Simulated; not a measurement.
**CH9ClSi3: comparison of dispersion corrections in Python**

A script is to give a comparison of dispersion corrections; the system is CH9ClSi3.

Computed with the Python package of the program. The levels of theory stand in the script.

## Step 1: The system

Bond lengths: Si1–C2 1.821 Å, C2–Si3 1.821 Å, C2–Si4 1.821 Å, C2–Cl5 1.777 Å, Si1–H6 1.487 Å, Si1–H7 1.486 Å, Si1–H8 1.486 Å, Si3–H9 1.487 Å, Si3–H10 1.487 Å, Si3–H11 1.486 Å, Si4–H12 1.487 Å, Si4–H13 1.486 Å, Si4–H14 1.487 Å. Angles (14 of 24 angles, heavy atoms first): Si1–C2–Si3 108.5°, Si1–C2–Si4 108.5°, Si1–C2–Cl5 110.4°, Si3–C2–Si4 108.5°, Si3–C2–Cl5 110.4°, Si4–C2–Cl5 110.4°, C2–Si1–H6 112.6°, C2–Si1–H7 112.0°, C2–Si1–H8 112.0°, C2–Si3–H9 112.0°, C2–Si3–H10 112.6°, C2–Si3–H11 112.0°, C2–Si4–H12 112.0°, C2–Si4–H13 112.0°.

The script reads ch9clsi3.xyz:

```xyz
14

Si   -0.08090    1.29100   -1.11760
C    -0.21080    0.29410    0.40070
Si   -1.26110   -1.15270    0.05500
Si    1.45280   -0.29290    0.85190
Cl   -0.90490    1.26220    1.71980
H     0.49550    0.52580   -2.25480
H     0.78140    2.48670   -0.92690
H    -1.40490    1.79390   -1.56890
H    -1.40240   -2.03530    1.24280
H    -0.72360   -1.99840   -1.04370
H    -2.63800   -0.75930   -0.34370
H     2.38390    0.83180    1.13080
H     1.43310   -1.13690    2.07530
H     2.07970   -1.11020   -0.22060
```

## Step 2: The script

The input, ch9clsi3.py:

```python
# -*- coding: utf-8 -*-
'''Size of D3 and D4 in CH9ClSi3.'''

import dft as az


def main():
    mol = az.Crystal.molecule_from_extxyz('ch9clsi3.xyz')

    calc = mol.calculation().basis(gaussian='def2-SVP')
    for name in ['pbe0', 'pbe']:
        for correction in ('d3bj', 'd4'):
            summary = calc.functional(name, dispersion=correction).run(threads=1, backend='cpu').report
            print(f'{name:8s} {correction:5s} total {summary["free_energy_ev"]:.5f} eV, of which dispersion {1000 * summary["dispersion"]["energy"]["ev"]:.2f} meV')


if __name__ == '__main__':
    main()
```

## Step 3: The input behind the calls

The package turns the script's settings into the engine's input (first run):

```yaml
crystal:
  periodic: [false, false, false]
  atoms:
    - { symbol: Si, position_ang: [-0.0809, 1.291, -1.1176] }
    - { symbol: C, position_ang: [-0.2108, 0.2941, 0.4007] }
    - { symbol: Si, position_ang: [-1.2611, -1.1527, 0.055] }
    - { symbol: Si, position_ang: [1.4528, -0.2929, 0.8519] }
    - { symbol: Cl, position_ang: [-0.9049, 1.2622, 1.7198] }
    - { symbol: H, position_ang: [0.4955, 0.5258, -2.2548] }
    - { symbol: H, position_ang: [0.7814, 2.4867, -0.9269] }
    - { symbol: H, position_ang: [-1.4049, 1.7939, -1.5689] }
    - { symbol: H, position_ang: [-1.4024, -2.0353, 1.2428] }
    - { symbol: H, position_ang: [-0.7236, -1.9984, -1.0437] }
    - { symbol: H, position_ang: [-2.638, -0.7593, -0.3437] }
    - { symbol: H, position_ang: [2.3839, 0.8318, 1.1308] }
    - { symbol: H, position_ang: [1.4331, -1.1369, 2.0753] }
    - { symbol: H, position_ang: [2.0797, -1.1102, -0.2206] }
basis:
  gaussian:
    orbitals: def2-SVP
hamiltonian:
  xc: pbe0
  dispersion: d3bj
```

## Step 4: Running it

Launch:

```
$ python ch9clsi3.py
```

Standard output:

```text
pbe0     d3bj  total -37311.20699 eV, of which dispersion -430.35 meV
pbe0     d4    total -37311.18114 eV, of which dispersion -404.51 meV
pbe      d3bj  total -37307.23240 eV, of which dispersion -465.82 meV
pbe      d4    total -37307.23867 eV, of which dispersion -472.09 meV
```

It took 16 s on 1 thread of Intel Xeon Platinum 8488C (Sapphire Rapids), shared host; peak memory 0.38 GiB.

## Step 5: Inputs of later runs

The engine's inputs for the other runs:

Run 2, against run 1:

```diff
@@ -23 +23 @@
-  dispersion: d3bj
+  dispersion: d4
```

Run 3, against run 1:

```diff
@@ -22 +22 @@
-  xc: pbe0
+  xc: pbe
```

Run 4, against run 1:

```diff
@@ -22,2 +22,2 @@
-  xc: pbe0
-  dispersion: d3bj
+  xc: pbe
+  dispersion: d4
```

Lines on the test bed's own set-up are left out of the output.

A comment line of the script is reworded here; the code is as run.

## Step 6: The runs side by side

The 4 runs, in the order started:

```csv
run,functional,dispersion,energy (eV),SCF cycles,CPU time (s)
1,pbe0,d3bj,-37311.2070,16,4.5
2,pbe0,d4,-37311.1811,16,4.7
3,pbe,d3bj,-37307.2324,16,2.9
4,pbe,d4,-37307.2387,16,2.9
```

Totals hang on method, basis and potentials, so only like runs compare.

## Step 7: What came out

```
         quantity                   value
dispersion energy  -472.09 to -404.51 meV
    runs compared                       4
```

What this shows: The dispersion term depends on the functional it is damped for, so it isn't a property of the molecule alone. All 4 runs converged. The geometry is a force-field or estimated start, not a minimum of this method, and the basis set is short of its limit. D4 holds the three-body term, and d3bj doesn't.
